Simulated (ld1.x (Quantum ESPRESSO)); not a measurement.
**Pseudopotential generation for neodymium: TM, PBE**

Task: generate the file, and judge it by its errors in other configurations, its logarithmic derivatives, its ghosts and its cutoff.

Program: ld1.x (Quantum ESPRESSO) 7.5. Reference atom: PBE, scalar-relativistic, spherical and spin-unpolarised. All values are calculated.

### Step 1. Starting point

Typed settings, in words:

| Property | Result |
| --- | --- |
| element | neodymium (Nd, Z = 60) |
| type | norm-conserving Troullier–Martins (Kleinman–Bylander form) |
| frozen core | [Xe] |
| valence charge | 6 |
| reference configuration | 4f4 5d0 6s2 6p0 |
| partial waves | 6s (bound): rc 3.45 bohr; 5d (bound, empty): rc 2.25 bohr; 4f (bound): rc 1.50 bohr; 6p (bound, empty): rc 3.90 bohr |
| local potential | the p channel |
| core correction | not asked for |

The outer shells as boxes (Hund's rule for the drawing; the calculation is spin-unpolarised):

```
[Xe] core
4f [↑ ][↑ ][↑ ][↑ ][  ][  ][  ]
5d [  ][  ][  ][  ][  ]
6s [↑↓]
6p [  ][  ][  ]
```

### Step 2. Generation

File Nd.in:

```
 &input
   title='Nd', zed=60., rel=1, dft='PBE', iswitch=3,
   config='[Xe] 4f4 5d0 6s2 6p0',
   nld=4, rlderiv=4.25, eminld=-2.0, emaxld=5.0, deld=0.02
 /
 &inputp
   pseudotype=2, tm=.true., lloc=1,
   nlcc=.false.,
   file_pseudopw='Nd.UPF', file_wfcaegen='ae.wfc', file_wfcncgen='nc.wfc', file_beta='beta', file_chi='chi'
 /
4
6S  1  0   2.00   0.00  3.45  3.45  0.0
5D  3  2   0.00   0.00  2.25  2.25  0.0
4F  4  3   4.00   0.00  1.50  1.50  0.0
6P  2  1   0.00   0.00  3.90  3.90  0.0
 &test
   configts(1)='4f4 5d0 6s2 6p0'
 /
```

On the command line:

```sh
$ ld1.x < Nd.in > Nd.out
```

What the program wrote to Nd.out (without the banner and most projector matrices):

```text
     Program LD1 v.7.5
     --------------------------- All-electron run ----------------------------

     Nd
     scalar relativistic calculation

     atomic number is 60.00
     dft =PBE   lsd =0 sic =0 latt =0  beta=0.20 tr2=1.0E-14
     Exchange-correlation= PBE
                           (   1   4   3   4   0   0   0)
     mesh =1257 r(mesh) = 100.04854 a.u. xmin = -7.00 dx = 0.01250
     1 Ry =  13.60569312 eV, c = 137.03599908

     n l     nl                  e(Ry)          e(Ha)          e(eV)
     1 0     1S 1( 2.00)     -3190.1189     -1595.0594    -43403.7785
     2 0     2S 1( 2.00)      -515.9784      -257.9892     -7020.2431
     2 1     2P 1( 6.00)      -461.2298      -230.6149     -6275.3515
     3 0     3S 1( 2.00)      -111.9436       -55.9718     -1523.0700
     3 1     3P 1( 6.00)       -94.6801       -47.3401     -1288.1884
     4 0     4S 1( 2.00)       -22.2614       -11.1307      -302.8824
     4 1     4P 1( 6.00)       -16.6084        -8.3042      -225.9694
     3 2     3D 1(10.00)       -70.7413       -35.3706      -962.4844
     5 0     5S 1( 2.00)        -2.9740        -1.4870       -40.4628
     5 1     5P 1( 6.00)        -1.6235        -0.8117       -22.0885
     4 2     4D 1(10.00)        -8.5754        -4.2877      -116.6739
     4 3     4F 1( 4.00)        -0.1287        -0.0644        -1.7511
     5 2     5D 1( 0.00)        -0.1409        -0.0705        -1.9173
     6 0     6S 1( 2.00)        -0.2574        -0.1287        -3.5017
     6 1     6P 1( 0.00)        -0.0905        -0.0453        -1.2318

     final scf error:  2.0E-15 reached in  33 iterations

     Etot =  -19247.976099 Ry,   -9623.988049 Ha, -261882.056035 eV

     Ekin =   20487.125564 Ry,   10243.562782 Ha,  278741.543393 eV
     Encl =  -46749.361189 Ry,  -23374.680594 Ha, -636057.462031 eV
     Eh   =    7458.516287 Ry,    3729.258143 Ha,  101478.283748 eV
     Exc  =    -444.256760 Ry,    -222.128380 Ha,   -6044.421145 eV

     normalization and overlap integrals

     s(1S/1S) =  1.000000  <r> =   0.0236  <r2> =    0.0008  r(max) =   0.0151
     s(2S/2S) =  1.000000  <r> =   0.1010  <r2> =    0.0120  r(max) =   0.0857
     s(2P/2P) =  1.000000  <r> =   0.0888  <r2> =    0.0096  r(max) =   0.0693
     s(3S/3S) =  1.000000  <r> =   0.2663  <r2> =    0.0810  r(max) =   0.2449
     s(3P/3P) =  1.000000  <r> =   0.2645  <r2> =    0.0811  r(max) =   0.2389
     s(4S/4S) =  1.000000  <r> =   0.6073  <r2> =    0.4161  r(max) =   0.5659
     s(4P/4P) =  1.000000  <r> =   0.6431  <r2> =    0.4703  r(max) =   0.5875
     s(3D/3D) =  1.000000  <r> =   0.2417  <r2> =    0.0688  r(max) =   0.1956
     s(5S/5S) =  1.000000  <r> =   1.4729  <r2> =    2.4409  r(max) =   1.3240
     s(5P/5P) =  1.000000  <r> =   1.7289  <r2> =    3.3995  r(max) =   1.5003
     s(4D/4D) =  1.000000  <r> =   0.7070  <r2> =    0.5802  r(max) =   0.6176
     s(4F/4F) =  1.000001  <r> =   1.1296  <r2> =    1.8440  r(max) =   0.6657
     s(5D/5D) =  1.000000  <r> =   3.3226  <r2> =   13.7749  r(max) =   2.2382
     s(6S/6S) =  1.000000  <r> =   4.4360  <r2> =   22.3352  r(max) =   3.7835
     s(6P/6P) =  1.000000  <r> =   6.1391  <r2> =   43.2793  r(max) =   5.0438

     ------------------------ End of All-electron run ------------------------

     --------------------- Generating NC pseudopotential ---------------------

      Generating local pot.: lloc=1, matching radius rcloc =   3.9000

      Wfc   6S  rcut= 3.423  Using Troullier-Martins method

      Wfc   5D  rcut= 2.238  Using Troullier-Martins method

      Wfc   4F  rcut= 1.500  Using Troullier-Martins method

     ------------------- End of pseudopotential generation -------------------

     [... the all-electron block is printed once more ...]


     Computing logarithmic derivative in   4.26066
     Computing logarithmic derivative in   4.26066
     Computing the partial wave expansion
     R is outside the sphere for l=    0 j= 0.00
       no projector for channel:   1
     R is outside the sphere for l=    2 j= 0.00
     R is outside the sphere for l=    3 j= 0.00

     ---------------------- Testing the pseudopotential ----------------------

     Nd
     scalar relativistic calculation

     atomic number is 60.00   valence charge is  6.00
     dft =PBE   lsd =0 sic =0 latt =0  beta=0.20 tr2=1.0E-14
     mesh =1257 r(mesh) = 100.04854 xmin = -7.00 dx = 0.01250

     n l     nl             e AE (Ry)        e PS (Ry)    De AE-PS (Ry)
     4 3     4F   1( 4.00)       -0.12871       -0.12870       -0.00001
     3 2     5D   1( 0.00)       -0.14092       -0.14092       -0.00000
     1 0     6S   1( 2.00)       -0.25737       -0.25737        0.00000
     2 1     6P   1( 0.00)       -0.09054       -0.09054        0.00000

     eps = 3.9E-15  iter = 45

     Etot =  -19247.976099 Ry,   -9623.988049 Ha, -261882.056035 eV
     Etotps =   -17.522619 Ry,      -8.761309 Ha,    -238.407371 eV

     Ekin =      79.918680 Ry,      39.959340 Ha,    1087.349032 eV
     Encl =     -33.811393 Ry,     -16.905697 Ha,    -460.027437 eV
     Ehrt =      17.873673 Ry,       8.936836 Ha,     243.183706 eV
     Ecxc =      -4.864797 Ry,      -2.432398 Ha,     -66.188934 eV
     Epseu=     -76.638781 Ry,     -38.319391 Ha,   -1042.723738 eV

     ---------------------- End of pseudopotential test ----------------------
```

Wall time 2.4 s (1 thread of Neoverse-V1, shared host). (Generation and the later configuration tests together.)

All-electron and pseudo partial waves u(r) = r·R(r), from the program's wave files:

```csv
r (bohr),6p AE,6p PS
0.195,-0.0700,0.0017
0.390,0.0714,0.0067
0.585,0.0886,0.0147
0.780,-0.0141,0.0254
0.975,-0.1147,0.0382
1.170,-0.1706,0.0527
1.365,-0.1812,0.0684
1.560,-0.1582,0.0849
1.755,-0.1137,0.1021
1.950,-0.0577,0.1204
2.145,0.0029,0.1399
2.340,0.0634,0.1615
2.535,0.1212,0.1855
2.730,0.1747,0.2126
2.925,0.2234,0.2425
3.120,0.2669,0.2747
3.315,0.3053,0.3075
3.510,0.3387,0.3391
3.705,0.3673,0.3673
3.900,0.3911,0.3911
4.095,0.4105,0.4105
4.290,0.4256,0.4256
4.485,0.4366,0.4366
4.680,0.4440,0.4440
4.875,0.4480,0.4480
5.070,0.4491,0.4491
```

(Part 1 of 2 ends here.)
